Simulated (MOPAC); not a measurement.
**CH3Cl2In (SMILES Cl[CH](Cl)[InH2]) at PM3**

What is the adiabatic ionisation energy of CH3Cl2In at PM3? 

The results are computed with MOPAC 23.2.5.

5 further runs of the same task are left out: 5 set aside as unsound or not needed.

### 1 Starting point

The species is CH3Cl2In (7 atoms), meant as a singlet with charge 0. As SMILES, `Cl[CH](Cl)[InH2]`. All atoms were displaced at random from a relaxed shape. The run starts from this shape.

Bond lengths: Cl1–C2 1.779 Å, C2–Cl3 1.819 Å, C2–In4 2.155 Å, C2–H5 1.104 Å, In4–H6 1.717 Å, In4–H7 1.713 Å. Angles: Cl1–C2–Cl3 111.3°, Cl1–C2–In4 117.2°, Cl3–C2–In4 99.3°, Cl1–C2–H5 105.2°, Cl3–C2–H5 104.7°, In4–C2–H5 118.4°, C2–In4–H6 114.5°, C2–In4–H7 117.1°, H6–In4–H7 128.2°.

### 2 A geometry optimisation at PM3

ch3cl2in.mop reads:

```
PM3 PRECISE MULLIK CYCLES=300 GNORM=0.02 DISP AUX(PRECISION=9) THREADS=1
CH3Cl2In
Cl[CH](Cl)[InH2]
Cl    -0.831701 1    -1.653554 1     1.417218 1
C      0.164896 1    -0.882602 1     0.161684 1
Cl     1.841380 1    -0.529518 1     0.774093 1
In    -0.399478 1     1.100240 1    -0.465911 1
H      0.307129 1    -1.658213 1    -0.611507 1
H     -1.059976 1     2.081162 1     0.779058 1
H     -0.043209 1     1.539285 1    -2.082381 1
```

Run with:

```bash
$ mopac ch3cl2in.mop
```

ch3cl2in.out:

```text
MOPAC v23.2.5
PM3 CALCULATION RESULTS
[...]
 *  GNORM      - EXIT WHEN GRADIENT NORM DROPS BELOW 0.020
[...]
           Empirical Formula: C H3 Cl2 In  =     7 atoms
      MOLECULAR POINT GROUP   :   C1
[...]
 CYCLE:     1 TIME:   0.000 TIME LEFT:  2.00D  GRAD.:    82.302 HEAT:  22.24437
[...]
 CYCLE:    38 TIME:   0.000 TIME LEFT:  2.00D  GRAD.:     0.004 HEAT:  6.907185
[...]
     SCF FIELD WAS ACHIEVED
[...]
                              SUM =          6.90718 KCAL/MOL = FINAL HEAT OF FORMATION
          TOTAL ENERGY            =       -851.73323 EV
          ELECTRONIC ENERGY       =      -2054.70499 EV
          CORE-CORE REPULSION     =       1202.97176 EV
          COSMO AREA              =        127.88 SQUARE ANGSTROMS
          COSMO VOLUME            =        119.20 CUBIC ANGSTROMS
          GRADIENT NORM           =          0.00368          =       0.00139 PER ATOM
          IONIZATION POTENTIAL    =          9.669692 EV
          HOMO LUMO ENERGIES (EV) =         -9.670 -2.962
          NO. OF FILLED LEVELS    =         12
          MOLECULAR WEIGHT        =        200.7607         POINT GROUP:  C1
[...]
                             CARTESIAN COORDINATES
   1   Cl       -0.877402477    -1.390693949     1.319685832
   2    C        0.224176417    -1.022213072     0.063377151
   3   Cl        1.789096474    -0.418815109     0.727275774
   4   In       -0.364955039     0.966717237    -0.375873094
   5    H        0.386783781    -1.837054819    -0.653516279
   6    H       -1.028841416     1.867349498     0.896597041
   7    H       -0.145978690     1.623470777    -1.923435935
           Empirical Formula: C H3 Cl2 In  =     7 atoms
      MOLECULAR POINT GROUP   :   C1
[...]
              NET ATOMIC CHARGES AND DIPOLE CONTRIBUTIONS
  ATOM NO.   TYPE          CHARGE      No. of ELECS.   s-Pop       p-Pop
    1         Cl           0.088982        6.9110     1.97521     4.93580
    2          C          -0.310136        4.3101     1.27400     3.03614
    3         Cl           0.156377        6.8436     1.97297     4.87065
    4         In          -0.162215        3.1622     1.14506     2.01716
    5          H           0.123662        0.8763     0.87634
    6          H           0.053033        0.9470     0.94697
    7          H           0.050297        0.9497     0.94970
 DIPOLE           X         Y         Z       TOTAL
 POINT-CHG.     0.852    -0.363     0.684     1.151
 HYBRID         0.361    -0.861    -0.365     1.003
 SUM            1.213    -1.224     0.319     1.752
[...]
 * JOB ENDED NORMALLY *
[...]
```

It took 0.12 s on 1 thread of AMD EPYC 9R45 (Zen 5), shared host.

The path in brief:

| step | energy from the first frame kept (eV) | largest force (eV/Å) |
| --- | --- | --- |
| 0 | 0.0000 | 2.1542 |
| 2 | -0.4329 | 2.0347 |
| 4 | -0.5818 | 0.4676 |
| 6 | -0.6216 | 0.3380 |
| 8 | -0.6414 | 0.2215 |
| 10 | -0.6554 | 0.1870 |
| 12 | -0.6597 | 0.0947 |
| 14 | -0.6624 | 0.1223 |
| 16 | -0.6641 | 0.0487 |
| 18 | -0.6646 | 0.0365 |
| 20 | -0.6647 | 0.0143 |
| 22 | -0.6648 | 0.0140 |
| 24 | -0.6649 | 0.0072 |
| 26 | -0.6649 | 0.0066 |
| 28 | -0.6649 | 0.0108 |
| 30 | -0.6649 | 0.0064 |
| 32 | -0.6650 | 0.0110 |
| 34 | -0.6651 | 0.0074 |
| 36 | -0.6651 | 0.0006 |
| 37 | -0.6651 | 0.0001 |

After the run. Bond lengths: Cl1–C2 1.711 Å, C2–Cl3 1.804 Å, C2–In4 2.120 Å, C2–H5 1.097 Å, In4–H6 1.694 Å, In4–H7 1.695 Å. Angles: Cl1–C2–Cl3 111.1°, Cl1–C2–In4 100.1°, Cl3–C2–In4 90.2°, Cl1–C2–H5 114.5°, Cl3–C2–H5 111.1°, In4–C2–H5 127.0°, C2–In4–H6 116.9°, C2–In4–H7 121.1°, H6–In4–H7 122.0°.

### 3 The doublet cation: a structure relaxation at PM3

mol.mop reads:

```
PM3 CYCLES=300 CHARGE=1 DISP DOUBLET GNORM=0.05 UHF THREADS=1 AUX(PRECISION=6)
CH3Cl2In, PM3

Cl    -0.877402 1    -1.390694 1     1.319686 1
C      0.224176 1    -1.022213 1     0.063377 1
Cl     1.789096 1    -0.418815 1     0.727276 1
In    -0.364955 1     0.966717 1    -0.375873 1
H      0.386784 1    -1.837055 1    -0.653516 1
H     -1.028841 1     1.867349 1     0.896597 1
H     -0.145979 1     1.623471 1    -1.923436 1
```

Run with:

```bash
$ mopac mol.mop
```

mol.out:

```text
MOPAC v23.2.5
PM3 CALCULATION RESULTS
[...]
 *  GNORM      - EXIT WHEN GRADIENT NORM DROPS BELOW 0.050
[...]
           Empirical Formula: C H3 Cl2 In  =     7 atoms
      MOLECULAR POINT GROUP   :   C1
[...]
 CYCLE:     1 TIME:   0.000 TIME LEFT:  2.00D  GRAD.:    91.799 HEAT:  220.1661
[...]
 CYCLE:    74 TIME:   0.000 TIME LEFT:  2.00D  GRAD.:     0.039 HEAT:  189.2016
[...]
     SCF FIELD WAS ACHIEVED
[...]
                              SUM =        189.20159 KCAL/MOL = FINAL HEAT OF FORMATION
          TOTAL ENERGY            =       -843.82820 EV
          ELECTRONIC ENERGY       =      -2067.49944 EV
          CORE-CORE REPULSION     =       1223.67125 EV
          COSMO AREA              =        127.01 SQUARE ANGSTROMS
          COSMO VOLUME            =        116.79 CUBIC ANGSTROMS
          GRADIENT NORM           =          0.03914          =       0.01479 PER ATOM
          IONIZATION POTENTIAL    =         14.811801 EV
          ALPHA SOMO LUMO (EV)    =        -14.812 -7.473
          BETA  SOMO LUMO (EV)    =        -16.100 -7.467
          NO. OF ALPHA ELECTRONS  =         12
          NO. OF BETA  ELECTRONS  =         11
          MOLECULAR WEIGHT        =        200.7607         POINT GROUP:  C2v
[...]
                             CARTESIAN COORDINATES
   1   Cl       -0.995309744    -1.330482911     0.694970813
   2    C        0.605237352    -1.509114415     0.692083315
   3   Cl        1.714845556    -0.398569473     0.332682708
   4   In       -0.423840365     1.141982837    -0.186520423
   5    H        0.989532753    -2.515996893     0.977519694
   6    H       -0.647797911     2.271315508     1.052616996
   7    H       -0.677058473     1.231421422    -1.856482009
           Empirical Formula: C H3 Cl2 In  =     7 atoms
      MOLECULAR POINT GROUP   :   C2v
[...]
              NET ATOMIC CHARGES AND DIPOLE CONTRIBUTIONS
  ATOM NO.   TYPE          CHARGE      No. of ELECS.   s-Pop       p-Pop
    1         Cl           0.884512        6.1155     1.95443     4.16106
    2          C          -0.893426        4.8934     1.35431     3.53911
    3         Cl           0.884564        6.1154     1.95443     4.16100
    4         In          -0.240059        3.2401     1.24509     1.99497
    5          H           0.233387        0.7666     0.76661
    6          H           0.065589        0.9344     0.93441
    7          H           0.065433        0.9346     0.93457
 DIPOLE           X         Y         Z       TOTAL
 POINT-CHG.     2.029    -5.165     1.893     5.863
 HYBRID         0.078    -0.216     0.030     0.231
 SUM            2.108    -5.381     1.923     6.091
[...]
                    (S**2)  =    0.759401
[...]
 * JOB ENDED NORMALLY *
[...]
```

It took 0.22 s on 1 thread of AMD EPYC 9R45 (Zen 5), shared host.

Step by step:

| step | energy from the first frame kept (eV) | largest force (eV/Å) |
| --- | --- | --- |
| 0 | 0.0000 | 3.0808 |
| 3 | -0.3576 | 0.6144 |
| 6 | -0.5251 | 0.6522 |
| 9 | -0.5849 | 0.6718 |
| 12 | -0.7994 | 0.8105 |
| 15 | -1.0783 | 0.5405 |
| 18 | -1.1865 | 0.4243 |
| 21 | -1.2457 | 0.3182 |
| 24 | -1.2752 | 0.2303 |
| 27 | -1.3283 | 0.2769 |
| 30 | -1.3342 | 0.1058 |
| 33 | -1.3380 | 0.0831 |
| 36 | -1.3421 | 0.0469 |
| 39 | -1.3423 | 0.0202 |
| 42 | -1.3424 | 0.0091 |
| 45 | -1.3424 | 0.0242 |
| 48 | -1.3424 | 0.0125 |
| 51 | -1.3424 | 0.0306 |
| 54 | -1.3425 | 0.0420 |
| 57 | -1.3425 | 0.0066 |
| 60 | -1.3426 | 0.0274 |
| 63 | -1.3426 | 0.0132 |
| 66 | -1.3427 | 0.0203 |
| 69 | -1.3427 | 0.0392 |
| 72 | -1.3427 | 0.0016 |
| 73 | -1.3427 | 0.0010 |

After the run. Bond lengths: Cl1–C2 1.610 Å, C2–Cl3 1.611 Å, Cl1–In4 2.686 Å, Cl3–In4 2.686 Å, C2–H5 1.115 Å, In4–H6 1.691 Å, In4–H7 1.691 Å. Some angles: Cl1–C2–Cl3 127.5°, C2–Cl1–In4 83.7°, C2–Cl3–In4 83.7°, Cl1–In4–Cl3 65.0°, Cl1–C2–H5 116.2°, Cl3–C2–H5 116.3°, Cl1–In4–H6 110.2°, Cl1–In4–H7 109.9°, Cl3–In4–H6 110.3°, Cl3–In4–H7 109.9°.

### 4 Results

Level: PM3.

| quantity | value |
| --- | --- |
| run 1, PM3: total energy at the end | -31.30062 Eh |
| run 1, PM3: dipole moment | 1.75 D |
| run 1, PM3: HOMO energy | -9.67 eV |
| run 1, PM3: LUMO energy | -2.96 eV |
| run 1, PM3: HOMO–LUMO gap | 6.71 eV |
| run 1, PM3: heat of formation | 6.9 kcal/mol |
| doublet cation: total energy at the end | -31.01011 Eh |
| doublet cation: HOMO energy (over α and β) | -14.81 eV |
| doublet cation: LUMO energy (over α and β) | -7.47 eV |
| doublet cation: heat of formation | 189.2 kcal/mol |
| doublet cation: ⟨S²⟩ | 0.759 |
| adiabatic ionisation energy (to the doublet cation, no zero-point term) | 7.905 eV |

**Reading.** The adiabatic ionisation energy (to the doublet cation, no zero-point term) is 7.91 eV (182 kcal/mol). The second species lost a bond as it relaxed, so this leads to another structure. The optimisation (run 1, PM3) took 37 steps and changed the energy by -0.665 eV. Mulliken charges (run 1, PM3) run from -0.50 on C2 to +0.21 on H5. The optimisation (doublet cation) took 73 steps and changed the energy by -1.343 eV.
